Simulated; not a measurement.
Working through a ladder of methods at one geometry of CH₈AlGeN, SMILES [CH3][GeH]([NH2])[AlH2]

Program: the program's Python interface.

At the Python prompt:
```pycon
>>> from pathlib import Path
>>> import dft as az
>>> from ase import Atoms
>>> import numpy as np
>>> BASIS_SET = "def2-SVP"
>>> atoms = Atoms(["C", "Ge", "N", "Al", "H", "H", "H", "H", "H", "H", "H", "H"], positions=[
...     (-0.9114, 1.4797, 0.0169),
...     (-0.4405, -0.3163, -0.3519),
...     (0.6662, -0.3584, -1.8424),
...     (0.7982, -1.1989, 1.5952),
...     (-0.053, 2.1245, 0.1958),
...     (-1.4869, 1.9525, -0.8812),
...     (-1.6082, 1.5546, 0.8887),
...     (-1.6609, -1.1467, -0.648),
...     (1.5562, 0.2005, -1.5265),
...     (1.0009, -1.3521, -1.9221),
...     (0.1329, -2.4902, 2.3759),
...     (2.0834, -0.5044, 2.1337),
... ])
>>> mol = az.Crystal.molecule_from_ase(atoms)
>>> calculation = (
...     mol.calculation()
...     .basis(gaussian=BASIS_SET)
...     .accuracy("high")
...     .scf(lower_state_search="off")
... )
>>> print("functional    E (Ha)        dipole (D)   HOMO (eV)  LUMO (eV)")
functional    E (Ha)        dipole (D)   HOMO (eV)  LUMO (eV)
>>> for name in ["lc_wpbe", "blyp", "pbe", "b3lyp", "pbe0"]:
...     report = calculation.functional(name).forces().orbitals().run(runs_dir="runs").report
...     lines = Path(report["orbitals_path"]).read_text().splitlines()
...     field_of = lambda key: [line.split("=")[1].strip() for line in lines if line.startswith(key)]
...     orbitals = [(27.211386 * float(e), s, float(n)) for e, s, n in zip(field_of("Ene="), field_of("Spin="), field_of("Occup="))]
...     homo = max(e for e, _, n in orbitals if n > 0.5)
...     lumo = min(e for e, _, n in orbitals if n < 0.5)
...     dipole = 4.803205 * np.linalg.norm(report["charge_distribution"]["dipole_moment_e_ang"])
...     print(f"{name:10s} {report['free_energy_ev'] / 27.211386246:14.6f} {dipole:9.3f} {homo:11.3f} {lumo:10.3f}")
...
lc_wpbe      -2416.259881     1.101      -8.769      0.029
blyp         -2416.660731     0.910      -4.923     -2.533
pbe          -2416.079886     0.915      -5.080     -2.679
b3lyp        -2416.741203     0.961      -6.023     -2.147
pbe0         -2416.177291     0.974      -6.250     -1.980
```

What to keep in mind:
- The settings weren't tested for convergence.
- The geometry is a force-field or estimated start, not a minimum of this method, and the basis set is short of its limit. A lower total doesn't mark the better method: functionals have no common bound, and MP2 and coupled cluster aren't variational.
- b3lyp holds the VWN-RPA fit, as in Gaussian; the form of ORCA and Turbomole is b3lyp5.
- Levels such as HOMO and LUMO are orbital energies: with these approximate functionals they aren't the ionisation energy and electron affinity, and their gap isn't the fundamental gap.
- Finished in 68 s on 1 thread of Arm Neoverse V2, with other jobs on the host, peak memory 0.5 GiB.

(Lines on the test bed's own set-up are left out of the output.)
